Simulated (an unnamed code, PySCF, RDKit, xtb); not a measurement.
# AgPH2S: a search for the lowest isomer, part 2 of 2

Task: start from the formula AgPH2S, draw up candidate structures, narrow them down in stages, and characterise the one that lies lowest at 400 K.

xtb, the unnamed code and PySCF; isolated molecules. The steps go on from the part before.

## Step 13: Frequencies after a tight-binding relaxation (GFN2-xTB)

start.xyz

```xyz
5
c721a
Ag    -3.403737     1.266927    -1.250744
P     -1.746698     1.499471     1.709354
S     -1.918332     0.092219     0.107166
H     -0.319066     1.486768     1.835509
H     -1.912288     0.583576     2.799264
```

On the command line:

```console
$ xtb start.xyz --gfn 2 --ohess tight
```

The program printed (excerpt; [...] marks lines left out):

```text
* xtb version 6.7.1
[...]
          :  # basis functions                  32          :
[...]
          :  # electrons                        24          :
[...]
          :  Hamiltonian                  GFN2-xTB          :
[...]
          :  net charge                          0          :
          :  unpaired electrons                  0          :
[...]
   *** convergence criteria satisfied after 13 iterations ***
[...]
   *** GEOMETRY OPTIMIZATION CONVERGED AFTER 8 ITERATIONS ***
[...]
   *** convergence criteria satisfied after 3 iterations ***
[...]
         ::                     SUMMARY                     ::
         :::::::::::::::::::::::::::::::::::::::::::::::::::::
         :: total energy             -10.703042830258 Eh    ::
         :: gradient norm              0.000325701690 Eh/a0 ::
         :: HOMO-LUMO gap              3.450512280514 eV    ::
         ::.................................................::
         :: SCC energy               -10.734422922371 Eh    ::
         :: -> isotropic ES            0.010584200222 Eh    ::
         :: -> anisotropic ES         -0.000835832064 Eh    ::
         :: -> anisotropic XC         -0.002418397211 Eh    ::
         :: -> dispersion             -0.003950175352 Eh    ::
         :: repulsion energy           0.031380092113 Eh    ::
         :: add. restraining           0.000000000000 Eh    ::
         :: total charge               0.000000000000 e     ::
         :::::::::::::::::::::::::::::::::::::::::::::::::::::
[...]
        12        2.0000           -0.3735709             -10.1654 (HOMO)
        13                         -0.2467668              -6.7149 (LUMO)
[...]
     #   Z          covCN         q      C6AA      α(0)
     1  47          1.324     0.256   250.359    32.722
     2  15          3.327    -0.110   165.220    23.090
     3  16          1.794    -0.292   153.665    20.865
     4   1          0.977     0.073     2.045     2.235
     5   1          0.977     0.073     2.044     2.234
[...]
          | TOTAL ENERGY              -10.703042830258 Eh   |
          | TOTAL ENTHALPY            -10.678051764438 Eh   |
          | TOTAL FREE ENERGY         -10.715678761754 Eh   |
          | GRADIENT NORM               0.000325645847 Eh/α |
[...]
```

## Step 14: Electronic excitations (TD-B3LYP/def2-SVPD)

An in-house driver calls PySCF's response routines at TD-B3LYP/def2-SVPD; it has no typed input.

The program printed:

```text
coarse grid: 25880 points
cycle   1  E = -885.3481350972  dE = -1.016e+01  |g| = 2.243e+00  |ddm| = 6.784e+00
cycle   2  E = -842.9187274104  dE =  4.243e+01  |g| = 7.544e+00  |ddm| = 1.439e+01
cycle   3  E = -887.5351549133  dE = -4.462e+01  |g| = 3.859e-01  |ddm| = 1.255e+01
cycle   4  E = -887.5600626181  dE = -2.491e-02  |g| = 2.609e-01  |ddm| = 1.122e+00
cycle   5  E = -887.5789020430  dE = -1.884e-02  |g| = 1.225e-01  |ddm| = 5.469e-01
cycle   6  E = -887.5834856113  dE = -4.584e-03  |g| = 4.761e-02  |ddm| = 2.530e-01
cycle   7  E = -887.5841592194  dE = -6.736e-04  |g| = 2.026e-02  |ddm| = 9.249e-02
cycle   8  E = -887.5842962734  dE = -1.371e-04  |g| = 5.617e-03  |ddm| = 3.341e-02
cycle   9  E = -887.5843054342  dE = -9.161e-06  |g| = 1.093e-03  |ddm| = 8.332e-03
final grid: 48856 points
cycle  10  E = -887.5842791545  dE =  4.746e-07  |g| = 1.620e-03  |ddm| = 4.986e-03
cycle  11  E = -887.5842772948  dE =  1.860e-06  |g| = 2.826e-03  |ddm| = 7.630e-03
cycle  12  E = -887.5842801015  dE = -2.807e-06  |g| = 3.777e-04  |ddm| = 4.888e-03
cycle  13  E = -887.5842801442  dE = -4.274e-08  |g| = 5.017e-05  |ddm| = 5.447e-04
cycle  14  E = -887.5842801451  dE = -8.336e-10  |g| = 7.034e-06  |ddm| = 7.235e-05
converged SCF energy = -887.5842801451

Static polarisability (au): isotropic 85.737, principal 63.078 72.112 122.020

Singlet excitations
state   eV       nm        f      main configurations
  1   2.1642    572.9   0.00590   H-1->L 1.00
  2   2.5018    495.6   0.07985   H->L 0.98
  3   3.9943    310.4   0.02998   H-2->L 0.94
  4   4.7025    263.7   0.00614   H->L+1 0.33, H-1->L+1 0.31, H-3->L 0.30
  5   4.7031    263.6   0.00456   H-1->L+1 0.65, H->L+1 0.15, H-3->L 0.15
  6   4.7887    258.9   0.00295   H->L+1 0.49, H-3->L 0.38
  7   4.9155    252.2   0.00004   H-4->L 0.99
  8   4.9424    250.9   0.00048   H-5->L 0.93

Triplet excitations (Tamm-Dancoff, eV): 1.8158 1.8688 3.5867
```

The roots found:

| excited state | energy (eV) | strength |
| --- | --- | --- |
| 1 | 2.164 | 0.0059 |
| 2 | 2.502 | 0.0799 |
| 3 | 3.994 | 0.0300 |
| 4 | 4.702 | 0.0061 |
| 5 | 4.703 | 0.0046 |
| 6 | 4.789 | 0.0029 |
| 7 | 4.915 | 0.0000 |
| 8 | 4.942 | 0.0005 |

## Step 15: The cation at the same geometry (PBE0/def2-TZVPD)

input.yaml

```yaml
crystal:
  periodic: [false, false, false]
  atoms:
    - {symbol: Ag, position_ang: [-3.403737, 1.266927, -1.250744]}
    - {symbol: P, position_ang: [-1.746698, 1.499471, 1.709354]}
    - {symbol: S, position_ang: [-1.918332, 0.092219, 0.107166]}
    - {symbol: H, position_ang: [-0.319066, 1.486768, 1.835509]}
    - {symbol: H, position_ang: [-1.912288, 0.583576, 2.799264]}
basis:
  gaussian:
    orbitals: def2-TZVPD
total_charge: 1
magnetization:
  spin_polarized: true
  initial_magnetization: 1
hamiltonian:
  xc: pbe0
```

On the command line:

```console
$ dft run input.yaml --threads 1 --pin off --max-ram 2610MiB --events-out events.jsonl --progress --plain --runs-dir runs
```

The program printed:

```text
Warning: RAYON_NUM_THREADS=1 ignored (pool sized by the plan → 1); use --threads N
Functional definition: PBE0
  name "PBE0"
  parameter a = 0.25
  parameter kappa = 0.804
  parameter beta = 0.06672455060314922
  exchange = (1 - a)*pbe_x(kappa = kappa, mu = beta*pi^2/3) + a*exact_x
  correlation = pbe_c(beta = beta)
1095 factors; their error is unknown
mean field evaluation 1: about -24134.9209 eV, gradient 4.6e1 eV
mean field evaluation 2: about -24103.5565 eV, gradient 1.1e2 eV
mean field evaluation 4: about -24141.8456 eV, gradient 5.6e0 eV
mean field evaluation 8: about -24142.0413 eV, gradient 2.1e-1 eV
mean field evaluation 16: about -24142.1211 eV, gradient 1.7e-3 eV
mean field evaluation 32: about -24142.1211 eV, gradient 4.9e-5 eV
mean field -24142.12114968 eV, -887.2065881334 hartree, gradient 7.4e-6 eV, S^2 0.760491; 2 other end points of the search recorded, 0 dependent functions left out
reference -24142.12118290 eV, -887.2065893539 hartree; 26, 25 occupied and 121, 122 virtual orbitals, 1095 factors
Total energy: -24142.12118290 eV, -887.2065893539 hartree
```

Wall time 34 s (1 thread of Arm Neoverse V1, shared host); peak memory 0.59 GiB.

Difference from the parent: 8.21 eV.

## Step 16: The anion at the same geometry (PBE0/def2-TZVPD)

Edit input.yaml of step 15 so:

```diff
@@ -11,3 +11,3 @@
     orbitals: def2-TZVPD
-total_charge: 1
+total_charge: -1
 magnetization:
@@ -16,2 +16,4 @@
 hamiltonian:
-  xc: pbe0
+  xc: {name: PBE0}
+scf:
+  lower_state_search: off
```

On the command line:

```console
$ dft run input.yaml --threads 1 --pin off --max-ram 2610MiB --events-out events.jsonl --progress --plain --runs-dir runs
```

The program printed (excerpt; [...] marks lines left out):

```text
Warning: RAYON_NUM_THREADS=1 ignored (pool sized by the plan → 1); use --threads N
Functional definition: PBE0
  name "PBE0"
[...]
1095 factors; their error is unknown
[...]
mean field -24151.58687641 eV, -887.5544471746 hartree, gradient 3.7e-6 eV, S^2 0.752914; 0 other end points of the search recorded, 0 dependent functions left out
reference -24151.58691125 eV, -887.5544484548 hartree; 27, 26 occupied and 120, 121 virtual orbitals, 1095 factors
Total energy: -24151.58691125 eV, -887.5544484548 hartree
Checks for a lower state left out: stability, starts, cluster_reference, orbital_swaps, neighbouring_geometries, increment
```

It took 7.5 s on 1 thread of Arm Neoverse V1, shared host.

Parent less the species with the added electron: 1.26 eV.

## Step 17: The triplet at the same geometry (PBE0/def2-TZVPD)

input.yaml

```yaml
basis:
  gaussian: {orbitals: def2-TZVPD}
crystal:
  periodic: [false, false, false]
  atoms:
    - {symbol: Ag, position_ang: [-3.403737, 1.266927, -1.250744]}
    - {symbol: P, position_ang: [-1.746698, 1.499471, 1.709354]}
    - {symbol: S, position_ang: [-1.918332, 0.092219, 0.107166]}
    - {symbol: H, position_ang: [-0.319066, 1.486768, 1.835509]}
    - {symbol: H, position_ang: [-1.912288, 0.583576, 2.799264]}
magnetization: {spin_polarized: true, initial_magnetization: 2}
hamiltonian: {xc: pbe0}
```

On the command line:

```console
$ dft run input.yaml --threads 1 --pin off --max-ram 2610MiB --events-out events.jsonl --progress --plain --runs-dir runs
```

The program printed:

```text
Warning: RAYON_NUM_THREADS=1 ignored (pool sized by the plan → 1); use --threads N
Functional definition: PBE0
  name "PBE0"
  parameter a = 0.25
  parameter kappa = 0.804
  parameter beta = 0.06672455060314922
  exchange = (1 - a)*pbe_x(kappa = kappa, mu = beta*pi^2/3) + a*exact_x
  correlation = pbe_c(beta = beta)
1095 factors; their error is unknown
mean field evaluation 1: about -24145.5488 eV, gradient 2.4e1 eV
mean field evaluation 2: about -24135.0566 eV, gradient 6.0e1 eV
mean field evaluation 4: about -24147.9942 eV, gradient 3.3e0 eV
mean field evaluation 8: about -24148.0630 eV, gradient 2.1e-1 eV
mean field evaluation 16: about -24148.1421 eV, gradient 1.2e-3 eV
mean field evaluation 32: about -24148.1421 eV, gradient 2.4e-5 eV
mean field -24148.14207341 eV, -887.4278529992 hartree, gradient 2.4e-6 eV, S^2 2.007846; 2 other end points of the search recorded, 0 dependent functions left out
reference -24148.14211279 eV, -887.4278544465 hartree; 27, 25 occupied and 120, 122 virtual orbitals, 1095 factors
Total energy: -24148.14211279 eV, -887.4278544465 hartree
```

It took 33 s on 1 thread of Arm Neoverse V1, shared host; peak memory 0.59 GiB.

It lies 2.19 eV above the singlet.

## Step 18: Stability of the closed-shell solution (PBE0/def2-SVP)

Edit start.xyz of step 13 so:

```diff
@@ -1,3 +1,3 @@
 5
-c721a
+AgH2PS
 Ag    -3.403737     1.266927    -1.250744
```

input.py

```python
from pyscf import gto, dft

mol = gto.Mole()
mol.atom = 'start.xyz'
mol.basis = 'def2-svp'
mol.max_memory = 1860
mol.verbose = 3
mol.ecp = {'Ag': 'def2-svp'}
mol.build()

myscf = dft.RKS(mol, xc='pbe0')
myscf = myscf.density_fit(auxbasis='def2-universal-jkfit')
myscf.grids.level = 3
myscf.max_cycle = 100
myscf.kernel()
if not myscf.converged:
    myscf = myscf.newton().run(myscf.mo_coeff, myscf.mo_occ)

e_tot = myscf.e_tot
print('E = %.10f Eh' % e_tot)
mo_i, mo_e, stable_i, stable_e = myscf.stability(internal=True, external=True, return_status=True)
print('stable: internal', stable_i, 'external', stable_e)
```

On the command line:

```console
$ OMP_NUM_THREADS=1 python input.py
```

The program printed:

```text
converged SCF energy = -887.212311943585
E = -887.2123119436 Eh
<class 'pyscf.df.df_jk.DFRKS'> wavefunction is stable in the internal stability analysis
<class 'pyscf.df.df_jk.DFRKS'> wavefunction is stable in the real -> complex stability analysis
<class 'pyscf.df.df_jk.DFRKS'> wavefunction is stable in the RHF/RKS -> UHF/UKS stability analysis
stable: internal True external True
```

## Step 19: Summary of results

This closing draws on all 2 parts.

```
                                                     quantity                                                                   value
                                       lowest structure found                                                   P[S][Ag], singlet, Cs
                                                next finalist                           S[P@H][Ag], singlet, 3.6 kcal/mol higher in G
                    share at equilibrium, among the finalists                                                                  98.6 %
                                                       funnel  26 starts, 7 minima at GFN2-xTB, 9 screening runs, 5 relaxed, 4 ranked
harmonic wavenumbers, lowest and highest (r2SCAN-D4/def2-SVP)                                                        99 and 2358 cm⁻¹
                          rotational constants, same geometry                                           0.3331, 0.04996, 0.04393 cm⁻¹
                              dipole moment (PBE0/def2-TZVPD)                                                                  3.95 D
                                HOMO energy (PBE0/def2-TZVPD)                                                                -6.32 eV
                                LUMO energy (PBE0/def2-TZVPD)                                                                -2.86 eV
                              HOMO–LUMO gap (PBE0/def2-TZVPD)                                                                 3.47 eV
                       lowest excitation (TD-B3LYP/def2-SVPD)                                                     2.16 eV (f = 0.006)
          lowest triplet excitation, same level, Tamm-Dancoff                                                                 1.82 eV
                                   vertical ionisation energy                                                                 8.21 eV
                                   vertical electron affinity                                                                 1.26 eV
                                vertical triplet less singlet                                                                +2.19 eV
```

What this shows: The lowest structure found is `P[S][Ag]`. The margin, 3.6 kcal/mol, is modest. HF/STO-3G, r2SCAN-D4/def2-SVP, relaxed, HF/def2-TZVP and MP2/def2-TZVP already put its bonding pattern lowest among the structures in one piece; GFN2-xTB favours the singlet [PH]1[S][AgH]1 ‡ (c598, not a finalist); r2SCAN-D4/def2-SVP favours the singlet S[P@H][Ag]. A large T1 diagnostic among the finalists warns that one reference determinant may not suffice. It concerns: the winner; the finalist S[P@H][Ag] (singlet); the finalist S[P@H][Ag] (singlet); the finalist [S-][P@H2+][Ag] (singlet). Spin-orbit coupling, which matters for elements this heavy, is left out. The search is not exhaustive (a finite list of starts, one conformer a finalist), so a lower isomer can't be ruled out.

‡ marks the bonded skeleton alone, with all bonds drawn single: no Lewis structure was assigned that passes a check against the bond lengths.
